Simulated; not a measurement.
# CaGe2Pd2: one candidate structure, part 3 of 4

Aim: relax CaGe2Pd2 from this start, Y2AlSi2 type (Immm, No. 71), and see where it ends.

DFT PBE, scalar-relativistic, plane waves, PAW. Earlier steps stand in the parts before.

**4. Full relaxation**

input.yaml reads:

```yaml
crystal:
  lattice:
    - [-2.4536938803, 2.9786566241, 3.2046541193]
    - [2.4536938803, -2.9786566241, 3.2046541193]
    - [2.4536938803, 2.9786566241, -3.2046541193]
  atoms:
    - { symbol: Ca, position: [0.0, 0.0, 0.0] }
    - { symbol: Ge, position: [0.3105132711, 0.8105132711, 0.5] }
    - { symbol: Ge, position: [0.6894867289, 0.1894867289, 0.5] }
    - { symbol: Pd, position: [0.7284696713, 0.5, 0.2284696713] }
    - { symbol: Pd, position: [0.2715303287, 0.5, 0.7715303287] }
basis:
  ecutwfc: 420
kpoints:
  mp_grid: { grid: [10, 10, 10] }
hamiltonian:
  xc: pbe
scf:
  occupations: { method: gaussian, width: 0.1 }
output:
  forces: true
  stress: true
  eigenvalues: true
relax:
  adjacent_minimum: "off"
  f_tol: 0.01
  max_steps: 80
  cell: { stress_tol: 0.05 }
```

The run is started by

```sh
$ dft run input.yaml --threads 1 --pin off --max-ram 2560MiB --backend cpu --events-out ev --progress --plain --runs-dir out
```

Standard output:

```text
Warning: RAYON_NUM_THREADS=1 ignored (pool sized by the plan → 1); use --threads N
Engine: dft, aarch64-unknown-linux-gnu
Pseudopotentials: kind: paw
Pseudopotential: Ca, paw, valence charge 10, recommended cutoff 420 eV (normal), Ca.paw
Pseudopotential: Ge, paw, valence charge 14, recommended cutoff 420 eV (normal), Ge.paw
Pseudopotential: Pd, paw, valence charge 18, recommended cutoff 420 eV (normal), Pd.paw
Functional definition: PBE
  parameter kappa = 0.804
  parameter beta = 0.06672455060314922
  exchange = pbe_x(kappa = kappa, mu = beta*pi^2/3)
  correlation = pbe_c(beta = beta)
Crystal: 5 atoms, lattice volume = 93.688 Å³
Basis set: ecut = 420 eV, 1835 PW (Γ), exchange–correlation on 72×72×72 points (8 copies of the dense FFT grid, shifted against one another)
Bands: 45, of which v1, the nominal top of the filled ones, is band 37 counted from 1 (36 counted from 0)
Symmetry: 8 space group operations
Space group: Immm (ITA 71), of the structure as read, at distance tolerance 4.5e-5 Å
k-points: 171 of 1000
Non-local potential: Ca, projectors of the file, l = 0: 3, l = 1: 2, l = 2: 2
Non-local potential: Ge, projectors of the file, l = 0: 2, l = 1: 2, l = 2: 3, l = 3: 1
Non-local potential: Pd, projectors of the file, l = 0: 2, l = 1: 2, l = 2: 2, l = 3: 1
PAW form: soft (Blöchl's): semilocal exchange-correlation on the pseudo side does not see the compensation charge
PAW one-centre angular grid: Ca, 110 points (default); XC on 64 Gauss nodes
PAW one-centre angular grid: Ge, 590 points (default); XC on 64 Gauss nodes
PAW one-centre angular grid: Pd, 590 points (default); XC on 64 Gauss nodes
Initial density: superposition of atomic densities (neutral atoms: chi_scale 0, normalization atom), corrected by the library's trained network
Initial wavefunctions: pseudopotential atomic-orbital guess
Functional: x = pbe(κ = 0.804, μ = 0.2195149727645171), c = pbe(β = 0.06672455060314922)
SCF iter   1: F=—  HF=-24354.997996 eV  |F-HF|=—  |Δ(HF+E_count)|=         —  Δρ=4.39e-3  dr2=1.81e-2  ethr=1.77e-3  ⟨swp⟩=7.4  Hψ=31520  notcnv=0  defer=10
preconditioner: auto → Kerker (q_TF=auto, 2.623 Å⁻¹)  [metal: Δε(μ)=0.020 eV  Ē_g=16.267 eV  σ=0.100 eV  W_gap=0.11  n_scr=26 (ndim 8)  ℏωp=28.7 eV  f_vac=0.000  D(μ)=1.61/eV (n_scr^D=12)]
SCF iter   2: F=—  HF=-24354.997694 eV  |F-HF|=—  |Δ(HF+E_count)|=   3.02e-4  Δρ=1.97e-3  dr2=2.54e-3  ethr=2.45e-5  ⟨swp⟩=1.6  Hψ=9428  notcnv=0  defer=18
SCF iter   3: F=—  HF=-24354.997531 eV  |F-HF|=—  |Δ(HF+E_count)|=   1.63e-4  Δρ=7.24e-4  dr2=5.99e-4  ethr=3.44e-6  ⟨swp⟩=1.1  Hψ=7348  notcnv=0  defer=18
SCF iter   4: F=—  HF=-24354.997465 eV  |F-HF|=—  |Δ(HF+E_count)|=   6.57e-5  Δρ=1.70e-4  dr2=2.64e-5  ethr=8.09e-7  ⟨swp⟩=2.0  Hψ=9833  notcnv=0  defer=18
SCF iter   5: F=—  HF=-24354.997462 eV  |F-HF|=—  |Δ(HF+E_count)|=   3.63e-6  Δρ=5.62e-5  dr2=2.21e-6  ethr=3.57e-8  ⟨swp⟩=2.0  Hψ=12069  notcnv=0  defer=18
SCF iter   6: F=—  HF=-24354.997460 eV  |F-HF|=—  |Δ(HF+E_count)|=   1.70e-6  Δρ=2.42e-5  dr2=4.74e-7  ethr=2.99e-9  ⟨swp⟩=2.0  Hψ=12082  notcnv=0  defer=18
SCF iter   7: F=-24354.997460 eV  HF=-24354.997460 eV  |F-HF|=3.66e-9  |Δ(HF+E_count)|=   8.06e-8  Δρ=6.36e-6  dr2=4.09e-8  ethr=1.35e-10  ⟨swp⟩=6.0  Hψ=32440  notcnv=0
SCF 1 converged in 7 iterations: F = -24354.997460 eV  dr2 = 4.09e-8
relax step   1: F+E_penalty+E_count = -24354.99745990 eV  Δ(F+E_penalty+E_count) = +0.000e0 eV  max|allowed force component| = 1.741e-2 eV/Å  Δτ_max = 0.0000 Å  P = -0.031 GPa  Ω = 93.688 Å³  (7 SCF iters, dr2 threshold 1.00e-7 eV, accepted)
Crystal: 5 atoms, lattice volume = 93.735 Å³
Basis set: ecut = 420 eV, 1827 PW (Γ), exchange–correlation on 72×72×72 points (8 copies of the dense FFT grid, shifted against one another)
Initial density: handed on by an earlier stage of this run
Initial wavefunctions: those handed on with the density
iter 1 solved again at ethr=5.36e-7 eV; its pass at ethr=3.10e-3 eV (dr2=3.97e-4 eV) is discarded
SCF iter   1: F=—  HF=-24354.998152 eV  |F-HF|=—  |Δ(HF+E_count)|=         —  Δρ=5.62e-4  dr2=2.85e-4  ethr=5.36e-7  ⟨swp⟩=2.0  Hψ=31990  notcnv=0
preconditioner: auto → Kerker (q_TF=auto, 2.623 Å⁻¹)  [metal: Δε(μ)=0.003 eV  Ē_g=16.265 eV  σ=0.100 eV  W_gap=0.02  n_scr=26 (ndim 8)  ℏωp=28.7 eV  f_vac=0.000  D(μ)=1.55/eV (n_scr^D=12)]
SCF iter   2: F=—  HF=-24354.998101 eV  |F-HF|=—  |Δ(HF+E_count)|=   5.10e-5  Δρ=3.22e-4  dr2=1.02e-4  ethr=3.85e-7  ⟨swp⟩=1.1  Hψ=7705  notcnv=0
SCF iter   3: F=—  HF=-24354.998065 eV  |F-HF|=—  |Δ(HF+E_count)|=   3.62e-5  Δρ=4.57e-5  dr2=2.52e-6  ethr=1.37e-7  ⟨swp⟩=2.0  Hψ=10069  notcnv=0
SCF iter   4: F=—  HF=-24354.998065 eV  |F-HF|=—  |Δ(HF+E_count)|=   3.87e-7  Δρ=1.47e-5  dr2=2.60e-7  ethr=3.41e-9  ⟨swp⟩=2.0  Hψ=12344  notcnv=0
iter 5 did not close the SCF: its close was put off for the readings that it lacked (scf_convergence_deferred on its scf_iter line)
SCF iter   5: F=-24354.998065 eV  HF=-24354.998065 eV  |F-HF|=1.14e-7  |Δ(HF+E_count)|=   3.18e-8  Δρ=8.04e-6  dr2=5.60e-8  ethr=3.52e-10  ⟨swp⟩=2.0  Hψ=12459  notcnv=0
SCF iter   6: F=-24354.998065 eV  HF=-24354.998065 eV  |F-HF|=3.71e-10  |Δ(HF+E_count)|=   4.88e-8  Δρ=2.17e-6  dr2=3.84e-9  ethr=7.57e-11  ⟨swp⟩=2.0  Hψ=21978  notcnv=0
the search or the solves at the SCF's close seem to have found levels that the self-consistency loop had missed (the run counts 1). By its estimate they hold under 1e-12 electrons; where the run keeps them, the occupations were computed again with them
SCF 2 converged in 6 iterations: F = -24354.998065 eV  dr2 = 3.84e-9
relax step   2: F+E_penalty+E_count = -24354.99806460 eV  Δ(F+E_penalty+E_count) = -6.047e-4 eV  max|allowed force component| = 2.732e-2 eV/Å  Δτ_max = 0.0031 Å  P = -0.021 GPa  Ω = 93.735 Å³  energy of the carried Pulay correction = -1.141e-5 eV  (6 SCF iters, dr2 threshold 2.00e-7 eV, accepted)
Crystal: 5 atoms, lattice volume = 93.630 Å³
iter 1 solved again at ethr=2.72e-6 eV; its pass at ethr=3.10e-3 eV (dr2=2.01e-3 eV) is discarded
SCF iter   1: F=—  HF=-24354.998420 eV  |F-HF|=—  |Δ(HF+E_count)|=         —  Δρ=1.40e-3  dr2=1.68e-3  ethr=2.72e-6  ⟨swp⟩=2.0  Hψ=31901  notcnv=0
preconditioner: auto → Kerker (q_TF=auto, 2.623 Å⁻¹)  [metal: Δε(μ)=0.002 eV  Ē_g=16.273 eV  σ=0.100 eV  W_gap=0.01  n_scr=26 (ndim 8)  ℏωp=28.7 eV  f_vac=0.000  D(μ)=1.46/eV (n_scr^D=12)]
SCF iter   2: F=—  HF=-24354.998111 eV  |F-HF|=—  |Δ(HF+E_count)|=   3.09e-4  Δρ=7.53e-4  dr2=4.78e-4  ethr=2.27e-6  ⟨swp⟩=1.6  Hψ=7849  notcnv=0
SCF iter   3: F=—  HF=-24354.997983 eV  |F-HF|=—  |Δ(HF+E_count)|=   1.29e-4  Δρ=1.25e-4  dr2=1.92e-5  ethr=6.45e-7  ⟨swp⟩=2.0  Hψ=9966  notcnv=0
SCF iter   4: F=—  HF=-24354.997973 eV  |F-HF|=—  |Δ(HF+E_count)|=   9.54e-6  Δρ=3.98e-5  dr2=2.07e-6  ethr=2.60e-8  ⟨swp⟩=2.1  Hψ=10288  notcnv=0
SCF iter   5: F=—  HF=-24354.997973 eV  |F-HF|=—  |Δ(HF+E_count)|=   2.90e-7  Δρ=1.77e-5  dr2=3.25e-7  ethr=2.80e-9  ⟨swp⟩=2.0  Hψ=12474  notcnv=0
SCF iter   6: F=—  HF=-24354.997973 eV  |F-HF|=—  |Δ(HF+E_count)|=   2.16e-7  Δρ=8.24e-6  dr2=9.31e-8  ethr=4.39e-10  ⟨swp⟩=2.0  Hψ=12341  notcnv=0
SCF iter   7: F=-24354.997973 eV  HF=-24354.997973 eV  |F-HF|=3.07e-9  |Δ(HF+E_count)|=   2.29e-8  Δρ=2.12e-6  dr2=5.70e-9  ethr=6.30e-11  ⟨swp⟩=4.0  Hψ=23673  notcnv=0
SCF 3 converged in 7 iterations: F = -24354.997973 eV  dr2 = 5.70e-9
relax step   3: F+E_penalty+E_count = -24354.99797254 eV  Δ(F+E_penalty+E_count) = +9.207e-5 eV  max|allowed force component| = 4.756e-2 eV/Å  Δτ_max = 0.0100 Å  P = +0.248 GPa  Ω = 93.630 Å³  energy of the carried Pulay correction = +1.389e-5 eV  (7 SCF iters, dr2 threshold 4.66e-8 eV, rejected (line search))
Crystal: 5 atoms, lattice volume = 93.820 Å³
iter 1 solved again at ethr=1.23e-6 eV; its pass at ethr=3.10e-3 eV (dr2=9.09e-4 eV) is discarded
SCF iter   1: F=—  HF=-24354.998527 eV  |F-HF|=—  |Δ(HF+E_count)|=         —  Δρ=9.18e-4  dr2=8.97e-4  ethr=1.23e-6  ⟨swp⟩=2.0  Hψ=31957  notcnv=0
preconditioner: auto → Kerker (q_TF=auto, 2.622 Å⁻¹)  [metal: Δε(μ)=0.006 eV  Ē_g=16.268 eV  σ=0.100 eV  W_gap=0.03  n_scr=26 (ndim 8)  ℏωp=28.7 eV  f_vac=0.000  D(μ)=1.51/eV (n_scr^D=12)]
SCF iter   2: F=—  HF=-24354.998390 eV  |F-HF|=—  |Δ(HF+E_count)|=   1.37e-4  Δρ=4.59e-4  dr2=2.16e-4  ethr=1.21e-6  ⟨swp⟩=1.3  Hψ=7762  notcnv=0
SCF iter   3: F=—  HF=-24354.998335 eV  |F-HF|=—  |Δ(HF+E_count)|=   5.45e-5  Δρ=1.06e-4  dr2=1.92e-5  ethr=2.92e-7  ⟨swp⟩=2.0  Hψ=9762  notcnv=0
SCF iter   4: F=—  HF=-24354.998324 eV  |F-HF|=—  |Δ(HF+E_count)|=   1.17e-5  Δρ=3.17e-5  dr2=1.60e-6  ethr=2.60e-8  ⟨swp⟩=2.0  Hψ=9748  notcnv=0
SCF iter   5: F=—  HF=-24354.998324 eV  |F-HF|=—  |Δ(HF+E_count)|=   6.52e-7  Δρ=1.39e-5  dr2=1.86e-7  ethr=2.17e-9  ⟨swp⟩=2.0  Hψ=12492  notcnv=0
SCF iter   6: F=—  HF=-24354.998324 eV  |F-HF|=—  |Δ(HF+E_count)|=   1.51e-7  Δρ=6.22e-6  dr2=4.54e-8  ethr=2.51e-10  ⟨swp⟩=2.0  Hψ=12347  notcnv=0
SCF iter   7: F=—  HF=-24354.998324 eV  |F-HF|=—  |Δ(HF+E_count)|=   8.38e-9  Δρ=1.56e-6  dr2=2.92e-9  ethr=6.13e-11  ⟨swp⟩=2.1  Hψ=11967  notcnv=0
SCF iter   8: F=—  HF=-24354.998324 eV  |F-HF|=—  |Δ(HF+E_count)|=  2.44e-10  Δρ=4.82e-7  dr2=2.71e-10  ethr=3.94e-12  ⟨swp⟩=2.0  Hψ=12482  notcnv=0
SCF iter   9: F=-24354.998324 eV  HF=-24354.998324 eV  |F-HF|=0.00e0  |Δ(HF+E_count)|=  7.28e-12  Δρ=1.18e-7  dr2=1.04e-11  ethr=1.00e-12  ⟨swp⟩=4.0  Hψ=24195  notcnv=0
SCF 4 converged in 9 iterations: F = -24354.998324 eV  dr2 = 1.04e-11
relax step   4: F+E_penalty+E_count = -24354.99832414 eV  Δ(F+E_penalty+E_count) = -2.595e-4 eV  max|allowed force component| = 3.224e-3 eV/Å  Δτ_max = 0.0045 Å  P = -0.032 GPa  Ω = 93.820 Å³  energy of the carried Pulay correction = -3.177e-5 eV  (9 SCF iters, accepted)
Crystal: 5 atoms, lattice volume = 93.811 Å³
iter 1 solved again at ethr=9.10e-8 eV; its pass at ethr=3.10e-3 eV (dr2=6.73e-5 eV) is discarded
SCF iter   1: F=—  HF=-24354.998388 eV  |F-HF|=—  |Δ(HF+E_count)|=         —  Δρ=2.42e-4  dr2=5.17e-5  ethr=9.10e-8  ⟨swp⟩=2.0  Hψ=30928  notcnv=0
preconditioner: auto → Kerker (q_TF=auto, 2.623 Å⁻¹)  [metal: Δε(μ)=0.004 eV  Ē_g=16.266 eV  σ=0.100 eV  W_gap=0.02  n_scr=26 (ndim 8)  ℏωp=28.7 eV  f_vac=0.000  D(μ)=1.49/eV (n_scr^D=12)]
SCF iter   2: F=—  HF=-24354.998379 eV  |F-HF|=—  |Δ(HF+E_count)|=   8.67e-6  Δρ=1.35e-4  dr2=1.67e-5  ethr=6.99e-8  ⟨swp⟩=1.3  Hψ=7762  notcnv=0
SCF iter   3: F=—  HF=-24354.998366 eV  |F-HF|=—  |Δ(HF+E_count)|=   1.30e-5  Δρ=2.09e-5  dr2=5.63e-7  ethr=2.26e-8  ⟨swp⟩=2.0  Hψ=10035  notcnv=0
SCF iter   4: F=—  HF=-24354.998366 eV  |F-HF|=—  |Δ(HF+E_count)|=   9.41e-8  Δρ=8.14e-6  dr2=8.59e-8  ethr=7.61e-10  ⟨swp⟩=3.0  Hψ=13747  notcnv=0
iter 5 did not close the SCF: its close was put off for the readings that it lacked (scf_convergence_deferred on its scf_iter line)
SCF iter   5: F=-24354.998366 eV  HF=-24354.998366 eV  |F-HF|=9.98e-9  |Δ(HF+E_count)|=   1.50e-8  Δρ=3.05e-6  dr2=1.06e-8  ethr=1.16e-10  ⟨swp⟩=2.0  Hψ=12464  notcnv=0
SCF iter   6: F=-24354.998366 eV  HF=-24354.998366 eV  |F-HF|=3.91e-9  |Δ(HF+E_count)|=   2.60e-9  Δρ=1.58e-6  dr2=2.24e-9  ethr=1.43e-11  ⟨swp⟩=2.0  Hψ=26380  notcnv=0
SCF 5 converged in 6 iterations: F = -24354.998366 eV  dr2 = 2.24e-9
relax step   5: F+E_penalty+E_count = -24354.99836575 eV  Δ(F+E_penalty+E_count) = -4.161e-5 eV  max|allowed force component| = 1.255e-3 eV/Å  Δτ_max = 0.0016 Å  P = +0.004 GPa  Ω = 93.811 Å³  energy of the carried Pulay correction = -2.955e-5 eV  (6 SCF iters, dr2 threshold 1.91e-8 eV, accepted)
Initial wavefunctions: pseudopotential atomic-orbital guess (no wavefunctions were taken with the density)
iter 1 solved again at ethr=1.44e-6 eV; its pass at ethr=3.10e-3 eV (dr2=1.07e-3 eV) is discarded
SCF iter   1: F=—  HF=-24354.998033 eV  |F-HF|=—  |Δ(HF+E_count)|=         —  Δρ=2.61e-4  dr2=1.34e-6  ethr=1.44e-6  ⟨swp⟩=3.1  Hψ=47111  notcnv=0
eigensolver tolerance schedule: the retry pair's looser diagonalisation over-reported the residual by 795.22 of it (diagonalisation noise at 0.59 of the residual, at the tolerance the schedule requests for it); recorded, not acted on — ethr = c·dr2/N_el stays at c = 1.0e-1
preconditioner: auto → Kerker (q_TF=auto, 2.623 Å⁻¹)  [metal: Δε(μ)=0.003 eV  Ē_g=16.266 eV  σ=0.100 eV  W_gap=0.02  n_scr=26 (ndim 8)  ℏωp=28.7 eV  f_vac=0.000  D(μ)=1.49/eV (n_scr^D=12)]
SCF iter   2: F=—  HF=-24354.998298 eV  |F-HF|=—  |Δ(HF+E_count)|=   2.65e-4  Δρ=1.33e-4  dr2=3.44e-7  ethr=1.81e-9  ⟨swp⟩=2.0  Hψ=12838  notcnv=0
SCF iter   3: F=—  HF=-24354.998393 eV  |F-HF|=—  |Δ(HF+E_count)|=   9.49e-5  Δρ=1.40e-6  dr2=6.98e-10  ethr=4.65e-10  ⟨swp⟩=2.0  Hψ=9100  notcnv=0
SCF iter   4: F=—  HF=-24354.998393 eV  |F-HF|=—  |Δ(HF+E_count)|=   3.57e-9  Δρ=4.60e-7  dr2=1.78e-10  ethr=1.00e-12  ⟨swp⟩=2.0  Hψ=12932  notcnv=0
SCF iter   5: F=—  HF=-24354.998393 eV  |F-HF|=—  |Δ(HF+E_count)|=  7.28e-11  Δρ=2.06e-7  dr2=5.91e-11  ethr=1.00e-12  ⟨swp⟩=1.0  Hψ=7695  notcnv=0
iter 6 did not close the SCF: its close was put off for the readings that it lacked (scf_convergence_deferred on its scf_iter line)
SCF iter   6: F=-24354.998393 eV  HF=-24354.998393 eV  |F-HF|=7.28e-12  |Δ(HF+E_count)|=  7.28e-12  Δρ=5.89e-8  dr2=6.05e-12  ethr=1.00e-12  ⟨swp⟩=1.0  Hψ=7695  notcnv=0
iter 7 did not close the SCF: its close was put off for the readings that it lacked (scf_convergence_deferred on its scf_iter line)
SCF iter   7: F=-24354.998393 eV  HF=-24354.998393 eV  |F-HF|=3.64e-12  |Δ(HF+E_count)|=    0.00e0  Δρ=2.42e-8  dr2=8.61e-13  ethr=1.00e-12  ⟨swp⟩=1.0  Hψ=7695  notcnv=0
iter 8 did not close the SCF: its close was put off for the readings that it lacked (scf_convergence_deferred on its scf_iter line)
SCF iter   8: F=-24354.998393 eV  HF=-24354.998393 eV  |F-HF|=7.28e-12  |Δ(HF+E_count)|=  7.28e-12  Δρ=6.55e-9  dr2=7.25e-14  ethr=1.00e-12  ⟨swp⟩=1.0  Hψ=7695  notcnv=0
iter 9 did not close the SCF: its close was put off for the readings that it lacked (scf_convergence_deferred on its scf_iter line)
SCF iter   9: F=-24354.998393 eV  HF=-24354.998393 eV  |F-HF|=3.64e-12  |Δ(HF+E_count)|=  3.64e-12  Δρ=2.39e-9  dr2=1.15e-14  ethr=1.00e-12  ⟨swp⟩=1.0  Hψ=7695  notcnv=0
SCF iter  10: F=-24354.998393 eV  HF=-24354.998393 eV  |F-HF|=0.00e0  |Δ(HF+E_count)|=  3.64e-12  Δρ=6.77e-10  dr2=4.72e-16  ethr=1.00e-12  ⟨swp⟩=1.0  Hψ=16092  notcnv=0
SCF 6 converged in 10 iterations: F = -24354.998393 eV  dr2 = 4.72e-16
relax step   6: F+E_penalty+E_count = -24354.99839306 eV  Δ(F+E_penalty+E_count) = -2.732e-5 eV  max|allowed force component| = 1.230e-3 eV/Å  Δτ_max = 0.0000 Å  P = +0.004 GPa  Ω = 93.811 Å³  stress off target by 8.17e-3 GPa  SCF on the basis re-selected at this cell (its energy is not comparable with the rows above)  (10 SCF iters)
basis re-selected at this cell: Δ(F+E_penalty+E_count) = -2.732e-5 eV, ΔP = -0.000 GPa vs the last step (what re-selecting the basis moved, of the pressure what is left beyond the Pulay correction that the steps carried, after the strain that the cell walked since its last selection, with what the two solves' SCF thresholds leave and, on support functions, any second-order correction that the steps lacked; it is no measure of the basis error at this ecutwfc). This SCF's stress stands 8.17e-3 GPa from its target on what of the cell is left free (relax.cell.stress_tol is 5.00e-2 GPa) and its largest allowed force component is 1.23e-3 eV/Å (relax.f_tol is 1.00e-2 eV/Å): within both
SCF converged after 10 iterations
Free energy (F): -24354.998393 eV
Harris-Foulkes:  -24354.998393 eV  (|F-HF|=0.00e0)
Internal energy: -24354.990951 eV  (E = F + TS)
E sigma→0 (E₀):  -24354.994672 eV
Entropy (-TS):   -0.007442 eV (-1.488 meV/atom)
Fermi energy:    13.194361 eV
--- Per-component energies (eV) ---
  E_band       = -781.294680
  E_kinetic    = 1531.807360
  E_local      = -9643.069331  (includes V_loc(G=0)·N_el)
  E_nonlocal   = 1333.482067
  E_hartree    = 4034.908097
  E_xc         = -626.871167
  E_vxc        = -725.120243  (∫ρ·V_xc dr)
  E_paw        = -12398.232014  (= ΣΔE_a)
  E_vpaw       = -1348.211803  (= ΣTr[D̂ρ^β])
  E_aug_tail   = 0.001076  (compensation charges beyond the density's cutoff)
  E_ewald      = -8587.017039
  E_smearing   = -0.007442  (= −TS)
  E_closure    = 0.000000  (closes the sum)
  Σ components = -24354.998393   (vs F -24354.998393, Δ=0.00e0)
--- Forces (eV/Å), atoms counted from 1 ---
  atom   1  Ca     0.00000000     0.00000000     0.00000000
  atom   2  Ge     0.00000000     0.00000000    -0.00122976
  atom   3  Ge     0.00000000     0.00000000     0.00122976
  atom   4  Pd     0.00000000    -0.00014322     0.00000000
  atom   5  Pd     0.00000000     0.00014322     0.00000000
  max |Σ_I F_I| component: 2.17e-19 eV/Å
--- Stress (GPa, compression-positive) ---
        0.008168       0.000000       0.000000
        0.000000       0.000551       0.000000
        0.000000       0.000000       0.003891
  P = ⅓ Tr σ = 0.0042 GPa (0.042 kbar)
--- Band table (eV; the first three rows and the last of 171) ---
  k-point 0: bands = ["-71.2618", "-71.2502", "-37.0985", "-37.0556", "-37.0442", "-36.9593", "-36.9571", "-36.9469", "-27.5183", "-11.6377", "-11.5696", "-11.5319", "-11.5230", "-11.5223", "-11.5181", "-11.5015", "-11.4689", "-11.4299", "-11.3710", "-8.5988", "-8.5863", "-8.5811", "2.2291", "5.9068", "8.2667", "8.8935", "8.8975", "9.5148", "9.5227", "10.2972", "10.8900", "10.9922", "11.2972", "11.4534", "11.4696", "11.9688", "14.1657", "14.2300", "14.7373", "14.8460", "14.8893", "16.4219", "16.7935", "17.2196", "17.8923"]
  k-point 1: bands = ["-71.2617", "-71.2503", "-37.0967", "-37.0555", "-37.0443", "-36.9592", "-36.9589", "-36.9470", "-27.5182", "-11.6376", "-11.5694", "-11.5317", "-11.5227", "-11.5220", "-11.5184", "-11.5020", "-11.4690", "-11.4299", "-11.3711", "-8.6006", "-8.5867", "-8.5817", "2.3030", "5.8665", "8.2435", "8.9205", "8.9488", "9.4088", "9.6426", "10.1922", "10.8771", "10.9635", "11.2573", "11.4111", "11.5463", "12.0923", "12.9195", "14.1362", "14.7383", "14.9169", "15.6194", "17.0028", "17.1295", "17.3858", "17.5270"]
  k-point 2: bands = ["-71.2614", "-71.2506", "-37.0919", "-37.0553", "-37.0445", "-36.9638", "-36.9590", "-36.9474", "-27.5179", "-11.6375", "-11.5690", "-11.5311", "-11.5220", "-11.5213", "-11.5188", "-11.5031", "-11.4693", "-11.4299", "-11.3714", "-8.6056", "-8.5876", "-8.5831", "2.5072", "5.7671", "8.1867", "8.9544", "9.0848", "9.3834", "9.7722", "10.0196", "10.7741", "10.8604", "11.0627", "11.3230", "11.6515", "11.6781", "12.4249", "13.5883", "14.6327", "15.5755", "16.0972", "16.8388", "17.4484", "17.7061", "18.2371"]
  k-point 170: bands = ["-71.2617", "-71.2502", "-37.0989", "-37.0578", "-37.0422", "-36.9605", "-36.9569", "-36.9458", "-27.5175", "-11.6371", "-11.5692", "-11.5296", "-11.5201", "-11.5195", "-11.5140", "-11.5106", "-11.4694", "-11.4297", "-11.3742", "-8.6048", "-8.5978", "-8.5965", "3.4214", "5.3514", "7.6455", "8.3984", "9.4749", "9.6770", "10.1742", "10.2073", "10.4555", "10.5699", "10.6165", "10.6303", "10.6771", "10.9653", "12.8115", "13.8900", "14.2174", "15.1107", "16.4491", "17.6813", "18.1592", "18.9544", "19.1839"]
--- Relaxed structure (5 steps of the walk, 4 accepted, 1 SCFs on fresh bases) ---
  F+E_penalty+E_count = -24354.99839306 eV   max|allowed force component| = 1.230e-3 eV/Å   (the final SCF, on the basis selected at the relaxed cell)
  cell:  # Å, volume = 93.8110 Å³
    - [-2.466666487610603, 2.9614437232054804, 3.2105535708344135]
    - [2.466666487610603, -2.9614437232054804, 3.2105535708344135]
    - [2.466666487610603, 2.9614437232054804, -3.2105535708344135]
  atoms:
    - { symbol: Ca, position: [-1.310994341972551e-20, -1.310994341972547e-20, 4.0717229099855236e-35] }
    - { symbol: Ge, position: [0.3107471408162342, 0.8107471408162343, 0.49999999999999994] }
    - { symbol: Ge, position: [0.6892528591837656, 0.18925285918376558, 0.5] }
    - { symbol: Pd, position: [0.7300053893959428, 0.4999999999999999, 0.23000538939594292] }
    - { symbol: Pd, position: [0.26999461060405716, 0.5, 0.7699946106040572] }
```

Wall time 4.4 min (1 thread of Arm Neoverse V1, shared host); peak memory 0.75 GiB.

Relaxation path:

| step | energy from step 1 (eV/cell) | largest force component (eV/Å) | pressure (GPa) | volume (Å³) |
| --- | --- | --- | --- | --- |
| 1 | 0.0000 | 0.0174 | -0.03 | 93.69 |
| 2 | -0.0006 | 0.0273 | -0.02 | 93.74 |
| 3 | -0.0005 | 0.0476 | 0.25 | 93.63 |
| 4 | -0.0009 | 0.0032 | -0.03 | 93.82 |
| 5 | -0.0009 | 0.0013 | 0.00 | 93.81 |
| 6 | -0.0009 | 0.0012 | 0.00 | 93.81 |

Step 1 is the start. Step 6 repeats the geometry before it on a plane-wave basis chosen anew for that cell, so its energy need not be comparable with the rows above. Step 3 was tried and not accepted.

Lengths and angles in the start's conventional setting:

|  | before | after | change |
| --- | --- | --- | --- |
| a (Å) | 4.907 | 4.933 | +0.5 % |
| b (Å) | 5.957 | 5.923 | -0.6 % |
| c (Å) | 6.409 | 6.421 | +0.2 % |
| volume (Å³/atom) | 18.74 | 18.76 | +0.1 % |
| shortest distance (Å) | 2.429 | 2.430 | +0.1 % |
| space group (0.01 Å) | Immm | Immm | same |

The run keeps the 8 symmetry operations of the start, so it could not have lowered the symmetry.

(Continued in part 4 of 4.)
